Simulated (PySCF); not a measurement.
**C2H6O3Si: core binding energies at several levels of theory**

How much do the core binding energies of C2H6O3Si (`CC(=O)O[SiH2]O`) depend on the level of theory, and what does each level cost?

Programs: PySCF 2.14.0, with density-fitted response routines of our own. Each step states its level of theory. These are calculated values for one molecule in the gas phase, unless marked as measured. Atoms are numbered from 0 throughout.

## Step 1: Starting geometry

12 atoms, charge 0, multiplicity 1; geometry from: GFN2-xTB. The atoms were then displaced at random by about 0.01 Å, so the start is not that level's minimum.

Bonds of the start (Å): C0–C1 1.53, C1–O2 1.21, C1–O3 1.30, O3–Si4 1.72, Si4–O5 1.61, C0–H6 1.07, C0–H7 1.08, C0–H8 1.11, Si4–H9 1.46, Si4–H10 1.44, O5–H11 0.98.

## Step 2: Geometry optimisation at PBE0-D3(BJ)/def2-SVP

What the job is given:

```
{"job": {"xc": "PBE0", "basis": "def2-SVP", "d3": "d3bj", "grid": 1, "shake": 0.01, "kind": "geom"}, "charge": 0, "multiplicity": 1}
C      2.121610     0.014160     0.194590
C      0.625340    -0.260190     0.315610
O      0.154550    -1.094440     1.051000
O     -0.074700     0.491160    -0.484910
Si    -1.779300     0.449440    -0.681840
O     -2.440820    -0.680150     0.252920
H      2.643540    -0.346980     1.055180
H      2.489390    -0.447140    -0.711470
H      2.255760     1.114750     0.101830
H     -2.183840     1.782030    -0.227590
H     -1.944610     0.128820    -2.071030
H     -1.827240    -1.179720     0.829080
```

On the command line:

```sh
OMP_NUM_THREADS=1 python probes_run.py task.json out
```

This one command runs all jobs of the session in turn.

Standard output:

```text
step   0  E = -594.31287283  max force = 0.031424
step   1  E = -594.31815505  max force = 0.006909
step   2  E = -594.31856456  max force = 0.003539
step   3  E = -594.31854071  max force = 0.004330
step   4  E = -594.31866698  max force = 0.001691
step   5  E = -594.31867763  max force = 0.000589
step   6  E = -594.31869459  max force = 0.000336
step   7  E = -594.31874079  max force = 0.000496
step   8  E = -594.31878565  max force = 0.000815
step   9  E = -594.31882810  max force = 0.000876
step  10  E = -594.31884913  max force = 0.000480
step  11  E = -594.31885744  max force = 0.000446
optimisation converged
```

Run time: 63 s. Hardware: 1 thread of Arm Neoverse V1, shared host; peak memory 0.51 GiB.

Along the way:

```tsv
step	energy from step 0 (eV)	largest force component (eV/Å)
0	0.0000	1.6159
1	-0.1437	0.3553
2	-0.1549	0.1820
3	-0.1542	0.2227
4	-0.1577	0.0870
5	-0.1580	0.0303
6	-0.1584	0.0173
7	-0.1597	0.0255
8	-0.1609	0.0419
9	-0.1621	0.0450
10	-0.1626	0.0247
11	-0.1628	0.0229
```

Close pairs (by a distance rule), those that changed most:

```tsv
bond	before (Å)	after (Å)	change (Å)
Si4–H10	1.435	1.485	+0.050
Si4–O5	1.609	1.641	+0.032
C1–O3	1.302	1.333	+0.031
C0–C1	1.526	1.497	-0.029
C0–H6	1.069	1.095	+0.026
Si4–H9	1.465	1.486	+0.021
C0–H7	1.081	1.100	+0.019
C0–H8	1.113	1.100	-0.013
```

The next job starts from the end point, and lists it.

```tsv
at the end point	value
rotational constants (GHz, main isotopes)	6.332, 1.945, 1.530
dipole moment (D)	2.62
```

## Step 3: X-ray photoelectron lines: SCAN, X2C

What the job is given:

```
{"job": {"kind": "xps"}, "charge": 0, "multiplicity": 1}
C      2.123146    -0.057064     0.039862
C      0.663701    -0.283744     0.283444
O      0.226010    -1.031634     1.129160
O     -0.108035     0.427840    -0.538291
Si    -1.824657     0.470934    -0.560285
O     -2.404531    -0.595766     0.543453
H      2.718372    -0.652485     0.740350
H      2.367051    -0.329716    -0.997437
H      2.352494     1.012435     0.153350
H     -2.188474     1.879141    -0.254365
H     -2.208433     0.120809    -1.951916
H     -1.669006    -1.004102     1.039251
```

With the program's defaults for keys left out, this is: delta-SCF UKS SCAN, pcX-2 on the ionised atom, pcseg-1 elsewhere, spin-free X2C.

Standard output:

```text
ground state, core basis on atom 0 (C), 149 functions
  cycle   1  E = -595.42554948  |g| = 1.06e+00
  cycle   2  E = -594.83031771  |g| = 2.03e+00
  cycle   3  E = -595.60658016  |g| = 4.00e-01
  cycle   4  E = -595.63724170  |g| = 1.26e-01
  cycle   5  E = -595.63982884  |g| = 4.58e-02
  cycle   6  E = -595.64027950  |g| = 1.01e-02
  cycle   7  E = -595.64029262  |g| = 5.44e-03
  cycle   8  E = -595.64029825  |g| = 1.36e-03
  cycle   9  E = -595.64029928  |g| = 1.21e-04
  E(ground) = -595.68709848 Eh
hole in C 1s of atom 0
  cycle   1  E = -584.37195905  |g| = 1.50e+00
  cycle   2  E = -583.68531983  |g| = 1.85e+00
  cycle   3  E = -584.80379246  |g| = 5.55e-01
  cycle   4  E = -584.81917218  |g| = 5.17e-01
  cycle   5  E = -584.91661429  |g| = 1.38e-01
  cycle   6  E = -584.92302156  |g| = 5.54e-02
  cycle   7  E = -584.92411788  |g| = 8.51e-03
  cycle   8  E = -584.92413311  |g| = 7.02e-03
  cycle   9  E = -584.92415225  |g| = 2.10e-03
  cycle  10  E = -584.92415558  |g| = 8.39e-04
  cycle  11  E = -584.92415473  |g| = 3.40e-04
  E(ion) = -584.97048817 Eh   <S^2> = 0.7669   hole on atom = 1.000   binding energy = 291.614 eV
ground state, core basis on atom 1 (C), 149 functions
  cycle   1  E = -595.64786119  |g| = 5.88e-02
  cycle   2  E = -595.64784474  |g| = 2.01e-02
  cycle   3  E = -595.64785360  |g| = 1.96e-02
  cycle   4  E = -595.64794254  |g| = 6.12e-03
  cycle   5  E = -595.64794952  |g| = 1.33e-03
  cycle   6  E = -595.64794818  |g| = 4.52e-04
  E(ground) = -595.69451655 Eh
hole in C 1s of atom 1
  cycle   1  E = -584.25271449  |g| = 1.51e+00
  cycle   2  E = -581.68276802  |g| = 2.60e+00
  cycle   3  E = -584.51363053  |g| = 7.88e-01
  cycle   4  E = -584.67812077  |g| = 5.59e-01
  cycle   5  E = -584.73559518  |g| = 3.91e-01
  cycle   6  E = -584.77320274  |g| = 2.24e-01
  cycle   7  E = -584.79699008  |g| = 2.54e-02
  cycle   8  E = -584.79729579  |g| = 1.27e-02
  cycle   9  E = -584.79737247  |g| = 5.00e-03
  cycle  10  E = -584.79738527  |g| = 2.04e-03
  cycle  11  E = -584.79739095  |g| = 1.12e-03
  cycle  12  E = -584.79739313  |g| = 4.25e-04
  E(ion) = -584.84278255 Eh   <S^2> = 0.7883   hole on atom = 1.000   binding energy = 295.291 eV
ground state, core basis on atom 2 (O), 149 functions
  cycle   1  E = -595.66815229  |g| = 9.92e-02
  cycle   2  E = -595.66655889  |g| = 1.01e-01
  cycle   3  E = -595.66724007  |g| = 8.07e-02
  cycle   4  E = -595.66843592  |g| = 7.93e-03
  cycle   5  E = -595.66845046  |g| = 1.39e-03
  cycle   6  E = -595.66844910  |g| = 4.61e-04
  E(ground) = -595.71263226 Eh
hole in O 1s of atom 2
  cycle   1  E = -575.06130102  |g| = 2.22e+00
  cycle   2  E = -574.07542936  |g| = 2.40e+00
  cycle   3  E = -575.67119963  |g| = 6.92e-01
  cycle   4  E = -575.75115678  |g| = 5.98e-01
  cycle   5  E = -575.87956855  |g| = 1.52e-01
  cycle   6  E = -575.88748247  |g| = 6.76e-02
  cycle   7  E = -575.88915626  |g| = 1.84e-02
  cycle   8  E = -575.88928704  |g| = 5.76e-03
  cycle   9  E = -575.88930097  |g| = 1.33e-03
  cycle  10  E = -575.88930256  |g| = 3.98e-04
  E(ion) = -575.93490987 Eh   <S^2> = 0.7638   hole on atom = 1.000   binding energy = 538.179 eV
ground state, core basis on atom 3 (O), 149 functions
  cycle   1  E = -595.67099980  |g| = 1.33e-01
  cycle   2  E = -595.66057688  |g| = 2.53e-01
  cycle   3  E = -595.67239790  |g| = 4.62e-02
  cycle   4  E = -595.67280409  |g| = 6.21e-03
  cycle   5  E = -595.67281388  |g| = 2.43e-03
  cycle   6  E = -595.67281449  |g| = 3.68e-04
  E(ground) = -595.71718133 Eh
hole in O 1s of atom 3
  cycle   1  E = -575.02696686  |g| = 2.23e+00
  cycle   2  E = -573.95356242  |g| = 2.57e+00
  cycle   3  E = -575.47676453  |g| = 9.68e-01
  cycle   4  E = -575.67734781  |g| = 6.78e-01
  cycle   5  E = -575.84881299  |g| = 1.24e-01
  cycle   6  E = -575.85211109  |g| = 8.57e-02
  cycle   7  E = -575.85484879  |g| = 1.50e-02
  cycle   8  E = -575.85493879  |g| = 5.01e-03
  cycle   9  E = -575.85495076  |g| = 9.30e-04
  cycle  10  E = -575.85495087  |g| = 3.88e-04
  E(ion) = -575.89942071 Eh   <S^2> = 0.7621   hole on atom = 1.000   binding energy = 539.269 eV
ground state, core basis on atom 4 (Si), 160 functions
  cycle   1  E = -595.74574895  |g| = 3.06e-01
  cycle   2  E = -595.74081504  |g| = 1.97e-01
  cycle   3  E = -595.73828812  |g| = 2.22e-01
  cycle   4  E = -595.74721243  |g| = 5.25e-02
  cycle   5  E = -595.74772052  |g| = 1.17e-02
  cycle   6  E = -595.74774238  |g| = 1.72e-03
  cycle   7  E = -595.74774309  |g| = 7.47e-04
  cycle   8  E = -595.74774503  |g| = 2.80e-04
  E(ground) = -595.75387406 Eh
hole in Si 1s of atom 4
  cycle   1  E = -526.76973204  |g| = 4.35e+00
  cycle   2  E = -525.31608722  |g| = 2.62e+00
  cycle   3  E = -524.07646396  |g| = 2.20e+00
  cycle   4  E = -527.68702277  |g| = 4.87e-01
  cycle   5  E = -527.72744867  |g| = 4.45e-01
  cycle   6  E = -527.79553982  |g| = 1.94e-01
  cycle   7  E = -527.80965649  |g| = 4.76e-02
  cycle   8  E = -527.81046228  |g| = 2.03e-02
  cycle   9  E = -527.81061561  |g| = 4.29e-03
  cycle  10  E = -527.81062180  |g| = 1.88e-03
  cycle  11  E = -527.81062352  |g| = 7.82e-04
  cycle  12  E = -527.81062346  |g| = 3.82e-04
  E(ion) = -527.82437447 Eh   <S^2> = 0.7521   hole on atom = 1.000   binding energy = 1848.456 eV
hole in Si 2p of atom 4
  cycle   1  E = -591.43191956  |g| = 1.24e+00
  cycle   2  E = -590.82793659  |g| = 1.45e+00
  cycle   3  E = -591.53284873  |g| = 6.70e-01
  cycle   4  E = -591.71504294  |g| = 2.61e-01
  cycle   5  E = -591.72938653  |g| = 1.78e-01
  cycle   6  E = -591.74195016  |g| = 3.17e-02
  cycle   7  E = -591.74235139  |g| = 1.16e-02
  cycle   8  E = -591.74239780  |g| = 4.64e-03
  cycle   9  E = -591.74240655  |g| = 1.43e-03
  cycle  10  E = -591.74240661  |g| = 8.41e-04
  cycle  11  E = -591.74240740  |g| = 2.03e-04
  E(ion) = -591.75830551 Eh   <S^2> = 0.7513   hole on atom = 1.003   binding energy = 108.725 eV
  2p3/2 = 108.446 eV   2p1/2 = 109.076 eV
ground state, core basis on atom 5 (O), 149 functions
  cycle   1  E = -595.67339017  |g| = 1.00e-01
  cycle   2  E = -595.67285718  |g| = 7.07e-02
  cycle   3  E = -595.67312960  |g| = 5.97e-02
  cycle   4  E = -595.67373295  |g| = 6.81e-03
  cycle   5  E = -595.67373866  |g| = 3.74e-03
  cycle   6  E = -595.67374253  |g| = 4.64e-04
  E(ground) = -595.71745240 Eh
hole in O 1s of atom 5
  cycle   1  E = -575.07439170  |g| = 2.22e+00
  cycle   2  E = -574.49452732  |g| = 2.25e+00
  cycle   3  E = -575.78651704  |g| = 5.28e-01
  cycle   4  E = -575.80017416  |g| = 4.66e-01
  cycle   5  E = -575.87688586  |g| = 1.60e-01
  cycle   6  E = -575.88592319  |g| = 6.13e-02
  cycle   7  E = -575.88724057  |g| = 1.73e-02
  cycle   8  E = -575.88736258  |g| = 4.36e-03
  cycle   9  E = -575.88737159  |g| = 7.82e-04
  cycle  10  E = -575.88737142  |g| = 3.96e-04
  E(ion) = -575.93190557 Eh   <S^2> = 0.7617   hole on atom = 1.000   binding energy = 538.392 eV
```


The holes in one table. −ε is the ground-state orbital energy:

```tsv
hole	stands for	environment	ΔSCF (eV; 2p as the shell's mean)	−ε (eV)	⟨S²⟩
C1s on C0	C0	methyl carbon α to a carbonyl	291.61	274.3	0.767
C1s on C1	C1	carbonyl carbon	295.29	277.7	0.788
O1s on O2	O2	carbonyl oxygen	538.18	516.7	0.764
O1s on O3	O3	oxygen bonded to C, Si	539.27	517.8	0.762
Si1s on Si4	Si4	silicon bonded to 2 O, 2 H	1848.46	1794.8	0.752
Si2p on Si4	Si4	silicon bonded to 2 O, 2 H	108.66	97.5	0.751
O1s on O5	O5	oxygen bonded to Si, H	538.39	516.5	0.762
```

With the spin-orbit splitting: Si4 2p3/2 108.45, 2p1/2 109.08 eV. The table gives each 2p level as the mean over the whole 2p shell (two parts 2p3/2, one part 2p1/2), which differs a little from the single hole in the log.

## Step 4: Core holes by ΔSCF: B3LYP, X2C

The job, as its differences from that of step 3:

```diff
@@ -1,2 +1,2 @@
-{"job": {"kind": "xps"}, "charge": 0, "multiplicity": 1}
+{"job": {"kind": "xps", "xc": "B3LYP"}, "charge": 0, "multiplicity": 1}
 C      2.123146    -0.057064     0.039862
```

With the program's defaults for keys left out, this is: delta-SCF UKS B3LYP, pcX-2 on the ionised atom, pcseg-1 elsewhere, spin-free X2C.

Standard output:

```text
ground state, core basis on atom 0 (C), 149 functions
  cycle   1  E = -595.55725198  |g| = 1.12e+00
  cycle   2  E = -595.05238460  |g| = 1.98e+00
  cycle   3  E = -595.77512086  |g| = 3.09e-01
  cycle   4  E = -595.79240912  |g| = 1.05e-01
  cycle   5  E = -595.79422027  |g| = 3.06e-02
  cycle   6  E = -595.79442386  |g| = 6.07e-03
  cycle   7  E = -595.79442979  |g| = 2.23e-03
  cycle   8  E = -595.79442999  |g| = 5.86e-04
  cycle   9  E = -595.79443095  |g| = 7.83e-05
  E(ground) = -595.79428231 Eh
hole in C 1s of atom 0
  cycle   1  E = -584.52956812  |g| = 1.51e+00
  cycle   2  E = -584.03593677  |g| = 1.73e+00
  cycle   3  E = -585.00435332  |g| = 4.28e-01
  cycle   4  E = -585.01769367  |g| = 3.88e-01
  cycle   5  E = -585.07181402  |g| = 7.26e-02
  cycle   6  E = -585.07356227  |g| = 2.86e-02
  cycle   7  E = -585.07386010  |g| = 4.45e-03
  cycle   8  E = -585.07386700  |g| = 1.97e-03
  cycle   9  E = -585.07386989  |g| = 1.08e-03
  cycle  10  E = -585.07387128  |g| = 3.90e-04
  E(ion) = -585.07377215 Eh   <S^2> = 0.7594   hole on atom = 1.000   binding energy = 291.720 eV
ground state, core basis on atom 1 (C), 149 functions
  cycle   1  E = -595.80126352  |g| = 4.90e-02
  cycle   2  E = -595.80109116  |g| = 4.15e-02
  cycle   3  E = -595.80131212  |g| = 2.45e-02
  cycle   4  E = -595.80140824  |g| = 9.27e-03
  cycle   5  E = -595.80142432  |g| = 1.48e-03
  cycle   6  E = -595.80142560  |g| = 1.96e-04
  E(ground) = -595.80128565 Eh
hole in C 1s of atom 1
  cycle   1  E = -584.40635918  |g| = 1.51e+00
  cycle   2  E = -582.13457879  |g| = 2.47e+00
  cycle   3  E = -584.70292831  |g| = 7.25e-01
  cycle   4  E = -584.86055694  |g| = 4.74e-01
  cycle   5  E = -584.91876188  |g| = 2.53e-01
  cycle   6  E = -584.93576359  |g| = 1.40e-01
  cycle   7  E = -584.94359331  |g| = 1.55e-02
  cycle   8  E = -584.94369530  |g| = 7.50e-03
  cycle   9  E = -584.94372455  |g| = 2.46e-03
  cycle  10  E = -584.94373361  |g| = 1.36e-03
  cycle  11  E = -584.94373905  |g| = 7.73e-04
  cycle  12  E = -584.94373959  |g| = 3.30e-04
  E(ion) = -584.94369617 Eh   <S^2> = 0.7682   hole on atom = 1.000   binding energy = 295.450 eV
ground state, core basis on atom 2 (O), 149 functions
  cycle   1  E = -595.82112281  |g| = 7.21e-02
  cycle   2  E = -595.82034822  |g| = 7.50e-02
  cycle   3  E = -595.82099106  |g| = 4.38e-02
  cycle   4  E = -595.82132346  |g| = 5.69e-03
  cycle   5  E = -595.82132909  |g| = 5.03e-04
  cycle   6  E = -595.82132976  |g| = 1.78e-04
  E(ground) = -595.82138336 Eh
hole in O 1s of atom 2
  cycle   1  E = -575.22599785  |g| = 2.23e+00
  cycle   2  E = -574.66878911  |g| = 2.28e+00
  cycle   3  E = -575.92522822  |g| = 5.73e-01
  cycle   4  E = -575.94592099  |g| = 5.22e-01
  cycle   5  E = -576.04800927  |g| = 5.72e-02
  cycle   6  E = -576.04883488  |g| = 3.40e-02
  cycle   7  E = -576.04927169  |g| = 5.79e-03
  cycle   8  E = -576.04928368  |g| = 1.94e-03
  cycle   9  E = -576.04928537  |g| = 4.12e-04
  E(ion) = -576.04942275 Eh   <S^2> = 0.7576   hole on atom = 1.000   binding energy = 538.022 eV
ground state, core basis on atom 3 (O), 149 functions
  cycle   1  E = -595.82451836  |g| = 8.11e-02
  cycle   2  E = -595.82271765  |g| = 1.12e-01
  cycle   3  E = -595.82478704  |g| = 3.52e-02
  cycle   4  E = -595.82501171  |g| = 4.13e-03
  cycle   5  E = -595.82501491  |g| = 1.35e-03
  cycle   6  E = -595.82501304  |g| = 1.68e-04
  E(ground) = -595.82540683 Eh
hole in O 1s of atom 3
  cycle   1  E = -575.19286575  |g| = 2.24e+00
  cycle   2  E = -574.42091264  |g| = 2.44e+00
  cycle   3  E = -575.78736472  |g| = 7.77e-01
  cycle   4  E = -575.88995497  |g| = 5.82e-01
  cycle   5  E = -576.01359198  |g| = 7.46e-02
  cycle   6  E = -576.01489681  |g| = 4.63e-02
  cycle   7  E = -576.01567813  |g| = 8.10e-03
  cycle   8  E = -576.01570736  |g| = 2.07e-03
  cycle   9  E = -576.01570845  |g| = 3.88e-04
  E(ion) = -576.01640682 Eh   <S^2> = 0.7572   hole on atom = 1.000   binding energy = 539.030 eV
ground state, core basis on atom 4 (Si), 160 functions
  cycle   1  E = -595.87382748  |g| = 1.79e-01
  cycle   2  E = -595.87277496  |g| = 1.12e-01
  cycle   3  E = -595.87315051  |g| = 9.56e-02
  cycle   4  E = -595.87472998  |g| = 2.38e-02
  cycle   5  E = -595.87482711  |g| = 6.97e-03
  cycle   6  E = -595.87483391  |g| = 6.54e-04
  cycle   7  E = -595.87483506  |g| = 1.91e-04
  E(ground) = -595.87536577 Eh
hole in Si 1s of atom 4
  cycle   1  E = -526.93565667  |g| = 4.39e+00
  cycle   2  E = -527.16593745  |g| = 2.07e+00
  cycle   3  E = -527.72033294  |g| = 7.71e-01
  cycle   4  E = -527.94412943  |g| = 3.56e-01
  cycle   5  E = -527.98224158  |g| = 1.61e-01
  cycle   6  E = -527.99184607  |g| = 4.98e-02
  cycle   7  E = -527.99274814  |g| = 1.30e-02
  cycle   8  E = -527.99280446  |g| = 4.54e-03
  cycle   9  E = -527.99281302  |g| = 1.38e-03
  cycle  10  E = -527.99281348  |g| = 3.06e-04
  E(ion) = -527.99332303 Eh   <S^2> = 0.7516   hole on atom = 1.000   binding energy = 1847.164 eV
hole in Si 2p of atom 4
  cycle   1  E = -591.56787404  |g| = 1.23e+00
  cycle   2  E = -591.57034882  |g| = 9.97e-01
  cycle   3  E = -591.84626463  |g| = 2.83e-01
  cycle   4  E = -591.87591167  |g| = 1.02e-01
  cycle   5  E = -591.87903103  |g| = 4.19e-02
  cycle   6  E = -591.87963879  |g| = 1.86e-02
  cycle   7  E = -591.87977072  |g| = 3.87e-03
  cycle   8  E = -591.87977768  |g| = 9.54e-04
  cycle   9  E = -591.87977793  |g| = 5.39e-04
  cycle  10  E = -591.87977734  |g| = 8.75e-05
  E(ion) = -591.88032516 Eh   <S^2> = 0.7516   hole on atom = 1.002   binding energy = 108.711 eV
  2p3/2 = 108.430 eV   2p1/2 = 109.055 eV
ground state, core basis on atom 5 (O), 149 functions
  cycle   1  E = -595.82600826  |g| = 6.91e-02
  cycle   2  E = -595.82590396  |g| = 3.93e-02
  cycle   3  E = -595.82596749  |g| = 3.51e-02
  cycle   4  E = -595.82617056  |g| = 3.74e-03
  cycle   5  E = -595.82617340  |g| = 1.53e-03
  cycle   6  E = -595.82617455  |g| = 2.19e-04
  E(ground) = -595.82625451 Eh
hole in O 1s of atom 5
  cycle   1  E = -575.24066773  |g| = 2.23e+00
  cycle   2  E = -574.88129720  |g| = 2.16e+00
  cycle   3  E = -576.00060145  |g| = 3.81e-01
  cycle   4  E = -576.01618651  |g| = 2.89e-01
  cycle   5  E = -576.04621739  |g| = 7.07e-02
  cycle   6  E = -576.04779119  |g| = 3.05e-02
  cycle   7  E = -576.04812652  |g| = 6.98e-03
  cycle   8  E = -576.04814512  |g| = 1.45e-03
  cycle   9  E = -576.04814557  |g| = 2.93e-04
  E(ion) = -576.04808140 Eh   <S^2> = 0.7566   hole on atom = 1.000   binding energy = 538.192 eV
```

Run time: 58 s. Hardware: 1 thread of Arm Neoverse V1, shared host; peak memory 0.59 GiB.

The holes in one table. −ε is the ground-state orbital energy:

```tsv
hole	stands for	environment	ΔSCF (eV; 2p as the shell's mean)	−ε (eV)	⟨S²⟩
C1s on C0	C0	methyl carbon α to a carbonyl	291.72	277.6	0.759
C1s on C1	C1	carbonyl carbon	295.45	281.2	0.768
O1s on O2	O2	carbonyl oxygen	538.02	521.0	0.758
O1s on O3	O3	oxygen bonded to C, Si	539.03	522.0	0.757
Si1s on Si4	Si4	silicon bonded to 2 O, 2 H	1847.16	1804.3	0.752
Si2p on Si4	Si4	silicon bonded to 2 O, 2 H	108.64	100.0	0.752
O1s on O5	O5	oxygen bonded to Si, H	538.19	520.8	0.757
```

With the spin-orbit splitting: Si4 2p3/2 108.43, 2p1/2 109.06 eV. The table gives each 2p level as the mean over the whole 2p shell (two parts 2p3/2, one part 2p1/2), which differs a little from the single hole in the log.

[end of part 1 of 4]
